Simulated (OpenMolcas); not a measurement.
# C6H6O2 (hydroquinone), step by step

We compute a single-point energy (singlet C6H6O2, HF/ANO-S-MB), then a single-point energy (singlet C6H6O2, CASSCF(10,8)/ANO-S-VDZ), then a single-point energy (singlet C6H6O2, CASPT2(10,8)/ANO-S-VDZ), then the energy (singlet C6H6O2, CASPT2(10,8)/ANO-S-VDZ) of C6H6O2. 

The calculation is run with OpenMolcas 26.06.

**1. Starting point**

C6H6O2 has 14 atoms, charge 0, and is taken as a singlet. SMILES: `Oc1ccc(O)cc1`. The shape is that of a GFN2-xTB optimisation. This is one conformer, not always the lowest.

Bond lengths: O1–C2 1.364 Å, C2–C3 1.389 Å, C3–C4 1.381 Å, C4–C5 1.390 Å, C5–O6 1.364 Å, C5–C7 1.390 Å, C2–C8 1.390 Å, C7–C8 1.381 Å, O1–H9 0.964 Å, C3–H10 1.078 Å, C4–H11 1.082 Å, O6–H12 0.964 Å, C7–H13 1.078 Å, C8–H14 1.082 Å. Some angles: O1–C2–C3 118.4°, O1–C2–C8 122.2°, C3–C2–C8 119.4°, C2–C3–C4 120.1°, C3–C4–C5 120.5°, C4–C5–O6 122.2°, C4–C5–C7 119.4°, O6–C5–C7 118.4°, C5–C7–C8 120.1°, C2–C8–C7 120.5°.

**2. A single-point energy at HF/ANO-S-MB (run 1)**

step1.input

```
>>> EXPORT MOLCAS_PRINT=2

&GATEWAY
  COORD
  14
  bohr
  O      2.58178163    -1.98799188     4.06190961
  C      1.27853200    -1.03643919     2.05124102
  C      2.05093866     1.25827414     1.03528646
  C      0.77987107     2.28420645    -1.00089344
  C     -1.27768163     1.03621242    -2.05184573
  O     -2.58314223     1.98725489    -4.06117262
  C     -2.04995600    -1.25948356    -1.03638250
  C     -0.77917188    -2.28456550     0.99953284
  H      1.84342783    -3.57367997     4.57360965
  H      3.64964696     2.21373857     1.86022750
  H      1.39475016     4.07152832    -1.78036767
  H     -1.84966393     3.57630669    -4.56894203
  H     -3.64813518    -2.21324724    -1.86347783
  H     -1.39119748    -4.07211413     1.78125585
  BASIS=ANO-S-MB
  GROUP=NoSym

&SEWARD

&SCF
  PRORBITALS=1 1
```

The run is started by

```console
$ export MOLCAS_MEM=1860
$ pymolcas step1.input > step1.log
```

What it wrote (excerpt; [...] marks lines left out):

```text
--- Start Module: gateway ---
[...]
--- Stop Module: gateway /rc=_RC_ALL_IS_WELL_ ---
--- Start Module: seward ---
[...]
      Basis functions           46
--- Stop Module: seward /rc=_RC_ALL_IS_WELL_ ---
[...]
--- Start Module: scf ---
[...]
       Convergence after  10 Iterations
[...]
::    Total SCF energy                               -379.7298062920
[...]
      Total spin, S                                     0.0000000000
[...]
      Total electronic charge=   58.000000
      Total            charge=   -0.000000
[...]
      Dipole Moment (debye):
      Origin of the operator (angstrom)=    0.0000   -0.0001   -0.0001
                   X= -4.2620E-03               Y=  4.0420E-03               Z=  3.2026E-03           Total=  6.6902E-03
      Quadrupole Moment (debye*angstrom):
[...]
--- Stop Module: scf /rc=_RC_ALL_IS_WELL_ ---
[...]
```

It took 3.9 s on 1 thread of Arm Neoverse V1, shared host; peak memory 0.38 GiB.

**3. A single-point energy at CASSCF(10,8)/ANO-S-VDZ (RICD fitting) (run 2)**

step2.inp

```
&GATEWAY
Coord
14
bohr
O      2.58178163    -1.98799188     4.06190961
C      1.27853200    -1.03643919     2.05124102
C      2.05093866     1.25827414     1.03528646
C      0.77987107     2.28420645    -1.00089344
C     -1.27768163     1.03621242    -2.05184573
O     -2.58314223     1.98725489    -4.06117262
C     -2.04995600    -1.25948356    -1.03638250
C     -0.77917188    -2.28456550     0.99953284
H      1.84342783    -3.57367997     4.57360965
H      3.64964696     2.21373857     1.86022750
H      1.39475016     4.07152832    -1.78036767
H     -1.84966393     3.57630669    -4.56894203
H     -3.64813518    -2.21324724    -1.86347783
H     -1.39119748    -4.07211413     1.78125585
Basis=ANO-S-MB
Group=NoSym
&SEWARD
&RASSCF
FileOrb=$CurrDir/step1.ScfOrb
Alter=2
1 22 25
1 23 26
Spin=1
Nactel=10 0 0
Inactive=24
Ras2=8
OrbListing=Nothing
>>> COPY $Project.RunFile RUNFIL1
>>> COPY $Project.RasOrb INPORB
&GATEWAY
Coord
14
bohr
O      2.58178163    -1.98799188     4.06190961
C      1.27853200    -1.03643919     2.05124102
C      2.05093866     1.25827414     1.03528646
C      0.77987107     2.28420645    -1.00089344
C     -1.27768163     1.03621242    -2.05184573
O     -2.58314223     1.98725489    -4.06117262
C     -2.04995600    -1.25948356    -1.03638250
C     -0.77917188    -2.28456550     0.99953284
H      1.84342783    -3.57367997     4.57360965
H      3.64964696     2.21373857     1.86022750
H      1.39475016     4.07152832    -1.78036767
H     -1.84966393     3.57630669    -4.56894203
H     -3.64813518    -2.21324724    -1.86347783
H     -1.39119748    -4.07211413     1.78125585
Basis=ANO-S-VDZ
Group=NoSym
RICD
&SEWARD
>>> COPY $Project.RunFile RUNFIL2
&EXPBAS
&RASSCF
FileOrb=$Project.ExpOrb
Spin=1
Nactel=10 0 0
Inactive=24
Ras2=8
OrbListing=Nothing
```

The run is started by

```console
$ export MOLCAS_MEM=1860
$ pymolcas step2.inp > step2.log
```

What it wrote (excerpt; [...] marks lines left out):

```text
--- Start Module: gateway ---
[...]
--- Stop Module: gateway /rc=_RC_ALL_IS_WELL_ ---
[...]
      Basis functions           46
[...]
      Number of active orbitals                  8
[...]
      Spin quantum number                      0.0
[...]
      Active orbitals                            8
[...]
      Number of CSFs                          1176
[...]
      Number of root(s) required                 1
[...]
      Convergence after 24 iterations
[...]
      printout of CI-coefficients larger than  0.05 for root  1
      energy=    -379.807991
      conf/sym  11111111     Coeff  Weight
             1  22222000   0.93509 0.87440
             3  22220200  -0.09758 0.00952
             5  22220ud0   0.08187 0.00670
             6  22220020  -0.10456 0.01093
            12  222ud200  -0.08448 0.00714
            15  222uudd0   0.13659 0.01866
[...]
      Natural orbitals and occupation numbers for root  1
      sym 1:   1.998465   1.998948   1.960304   1.894099   1.887880   0.112028   0.108582   0.039694
      ************************************************************************************************************************
      *                                                    Final results                                                     *
[...]
::    RASSCF root number  1 Total energy:   -379.80799071
[...]
      Basis functions           84
[...]
--- Start Module: expbas ---
[...]
--- Stop Module: expbas /rc=_RC_ALL_IS_WELL_ ---
--- Start Module: rasscf ---
[...]
      Convergence after 11 iterations
[...]
      Natural orbitals and occupation numbers for root  1
      sym 1:   1.999156   1.999504   1.958029   1.899309   1.893464   0.106543   0.103557   0.040437
      ************************************************************************************************************************
      *                                                    Final results                                                     *
[...]
::    RASSCF root number  1 Total energy:   -380.36629500
[...]
      Total electronic charge=   58.000000
      Total            charge=   -0.000000
[...]
      Dipole Moment (debye):
      Origin of the operator (angstrom)=    0.0000   -0.0001   -0.0001
                   X= -4.4424E-03               Y=  4.3453E-03               Z=  2.4708E-03           Total=  6.6874E-03
      Quadrupole Moment (debye*angstrom):
[...]
--- Stop Module: rasscf /rc=_RC_ALL_IS_WELL_ ---
[...]
```

Wall time 9.9 s (1 thread of Arm Neoverse V1, shared host); peak memory 0.38 GiB.

**4. A single-point energy at CASPT2(10,8)/ANO-S-VDZ (RICD fitting, ipea shift 0.25 Eh, pt2 variant SS) (run 3)**

step3.input

```
>>> EXPORT MOLCAS_PRINT=2

&GATEWAY
  Coord
  14
  bohr
  O      2.58178163    -1.98799188     4.06190961
  C      1.27853200    -1.03643919     2.05124102
  C      2.05093866     1.25827414     1.03528646
  C      0.77987107     2.28420645    -1.00089344
  C     -1.27768163     1.03621242    -2.05184573
  O     -2.58314223     1.98725489    -4.06117262
  C     -2.04995600    -1.25948356    -1.03638250
  C     -0.77917188    -2.28456550     0.99953284
  H      1.84342783    -3.57367997     4.57360965
  H      3.64964696     2.21373857     1.86022750
  H      1.39475016     4.07152832    -1.78036767
  H     -1.84966393     3.57630669    -4.56894203
  H     -3.64813518    -2.21324724    -1.86347783
  H     -1.39119748    -4.07211413     1.78125585
  Basis = ANO-S-VDZ
  Group = NoSym
  RICD

&SEWARD

&RASSCF
  FileOrb = $CurrDir/step2.RasOrb
  Spin = 1
  Nactel = 10 0 0
  Inactive = 24
  Ras2 = 8
  OrbListing = Nothing

&CASPT2
  Imaginary = 0.2
```

The run is started by

```console
$ export MOLCAS_MEM=1860
$ pymolcas step3.input > step3.log
```

What it wrote (excerpt; [...] marks lines left out):

```text
--- Start Module: gateway ---
[...]
--- Stop Module: gateway /rc=_RC_ALL_IS_WELL_ ---
[...]
      Basis functions           84
[...]
--- Start Module: rasscf ---
[...]
      Number of active orbitals                  8
[...]
      Spin quantum number                      0.0
[...]
      Active orbitals                            8
[...]
      Number of CSFs                          1176
[...]
      Number of root(s) required                 1
[...]
      Convergence after 24 iterations
[...]
      printout of CI-coefficients larger than  0.05 for root  1
      energy=    -380.366341
      conf/sym  11111111     Coeff  Weight
             1  22222000  -0.93779 0.87945
             3  22220200   0.12377 0.01532
             5  22220ud0  -0.07129 0.00508
             6  22220020   0.06699 0.00449
            12  222ud200   0.07466 0.00557
            14  222udud0   0.05378 0.00289
[...]
      Natural orbitals and occupation numbers for root  1
      sym 1:   1.999171   1.999349   1.958216   1.899663   1.893899   0.106163   0.103242   0.040297
      ************************************************************************************************************************
      *                                                    Final results                                                     *
[...]
::    RASSCF root number  1 Total energy:   -380.36634116
[...]
      Total electronic charge=   58.000000
      Total            charge=   -0.000000
[...]
      Dipole Moment (debye):
      Origin of the operator (angstrom)=    0.0000   -0.0001   -0.0001
                   X= -4.4815E-03               Y=  4.3547E-03               Z=  2.4774E-03           Total=  6.7219E-03
      Quadrupole Moment (debye*angstrom):
[...]
--- Stop Module: rasscf /rc=_RC_ALL_IS_WELL_ ---
[...]
--- Start Module: caspt2 ---
[...]
      E2 (Variational):          -0.6352342364
      Total energy:            -381.0015754005
[...]
      Reference weight:           0.80868
[...]
::    CASPT2 Root  1     Total energy:   -381.00157540
[...]
--- Stop Module: caspt2 /rc=_RC_ALL_IS_WELL_ ---
[...]
```

It took 9.9 s on 1 thread of Arm Neoverse V1, shared host; peak memory 0.083 GiB.

**5. The distorted shape: a single-point energy at CASPT2(10,8)/ANO-S-VDZ (RICD fitting, ipea shift 0.25 Eh, pt2 variant SS) (run 4)**

step4.inp

```
>>> EXPORT MOLCAS_PRINT=2

&gateway
  coord
  14
  angstrom
  O        1.561573      -0.632460       2.014085
  C        0.871923      -0.128920       0.950085
  C        1.280663       1.085390       0.412465
  C        0.608043       1.628290      -0.665035
  C       -0.480767       0.967880      -1.221175
  O       -1.171587       1.471150      -2.284465
  C       -0.889437      -0.246950      -0.683815
  C       -0.216967      -0.789400       0.393545
  H        0.975500      -1.891110       2.420250
  H        2.126663       1.591000       0.849005
  H        0.933423       2.574100      -1.077515
  H       -0.783447       2.312040      -2.553165
  H       -1.735157      -0.751660      -1.121495
  H       -0.540837      -1.735330       0.807215
  basis
  ANO-S-VDZ
  group
  NoSym
  ricd

&seward

&rasscf
  fileorb
  $CurrDir/step2.RasOrb
  spin
  1
  nactel
  10 0 0
  inactive
  24
  ras2
  8
  orblisting
  Nothing

&caspt2
  imaginary
  0.2
```

The run is started by

```console
$ export MOLCAS_MEM=1860
$ pymolcas step4.inp > step4.log
```

What it wrote (excerpt; [...] marks lines left out):

```text
--- Start Module: gateway ---
[...]
--- Stop Module: gateway /rc=_RC_ALL_IS_WELL_ ---
[...]
      Basis functions           84
[...]
--- Start Module: rasscf ---
[...]
      Number of active orbitals                  8
[...]
      Spin quantum number                      0.0
[...]
      Active orbitals                            8
[...]
      Number of CSFs                          1176
[...]
      Number of root(s) required                 1
[...]
      Convergence after 28 iterations
[...]
      printout of CI-coefficients larger than  0.05 for root  1
      energy=    -380.271461
      conf/sym  11111111     Coeff  Weight
             1  22222000  -0.93783 0.87953
             3  22220200   0.11176 0.01249
             5  22220ud0  -0.07783 0.00606
             6  22220020   0.07917 0.00627
            12  222ud200   0.08102 0.00656
            15  222uudd0  -0.13387 0.01792
[...]
      Natural orbitals and occupation numbers for root  1
      sym 1:   1.999124   1.999353   1.958236   1.899586   1.894155   0.105999   0.103258   0.040290
      ************************************************************************************************************************
      *                                                    Final results                                                     *
[...]
::    RASSCF root number  1 Total energy:   -380.27146058
[...]
      Total electronic charge=   58.000000
      Total            charge=   -0.000000
[...]
      Dipole Moment (debye):
      Origin of the operator (angstrom)=    0.1936    0.4155   -0.1343
                   X= -9.3967E-02               Y= -2.5626E-01               Z=  1.1814E-01           Total=  2.9742E-01
      Quadrupole Moment (debye*angstrom):
[...]
--- Stop Module: rasscf /rc=_RC_ALL_IS_WELL_ ---
[...]
--- Start Module: caspt2 ---
[...]
      E2 (Variational):          -0.6642032654
      Total energy:            -380.9356638484
[...]
      Reference weight:           0.79339
[...]
::    CASPT2 Root  1     Total energy:   -380.93566385
[...]
--- Stop Module: caspt2 /rc=_RC_ALL_IS_WELL_ ---
[...]
```

Wall time 11 s (1 thread of Arm Neoverse V1, shared host); peak memory 0.083 GiB.

**6. All runs side by side**

```
run                                                                      level  integral approximation  active rule       partner  energy (Eh)  dipole moment (D) of the reference  wall time
  1                                                                HF/ANO-S-MB                    none            –          base  -379.729806                                0.01      3.9 s
  2                                      CASSCF(10,8)/ANO-S-VDZ (RICD fitting)                    RICD           pi          base  -380.366295                                0.01      9.9 s
  3  CASPT2(10,8)/ANO-S-VDZ (RICD fitting, ipea shift 0.25 Eh, pt2 variant SS)                    RICD           pi          base  -381.001575                                0.01      9.9 s
  4  CASPT2(10,8)/ANO-S-VDZ (RICD fitting, ipea shift 0.25 Eh, pt2 variant SS)                    RICD           pi  O1–H9 1.45 Å  -380.935664                                0.30       11 s
```

**7. Outcome**

| quantity | value |
| --- | --- |
| distorted shape: total energy | -380.93566 Eh |
| distorted shape: dipole moment (CASSCF density) | 0.30 D |
| energy change with the O1–H9 bond stretched from 0.964 to 1.447 Å | 1.794 eV |

With the O1–H9 bond stretched from 0.964 to 1.447 Å the energy rises by 1.79 eV (41 kcal/mol). The first shape isn't relaxed at this level, so the change isn't measured from a minimum. In run 1 the basis is minimal, so the values are rough. All runs together took 35 s, the longest 11 s.
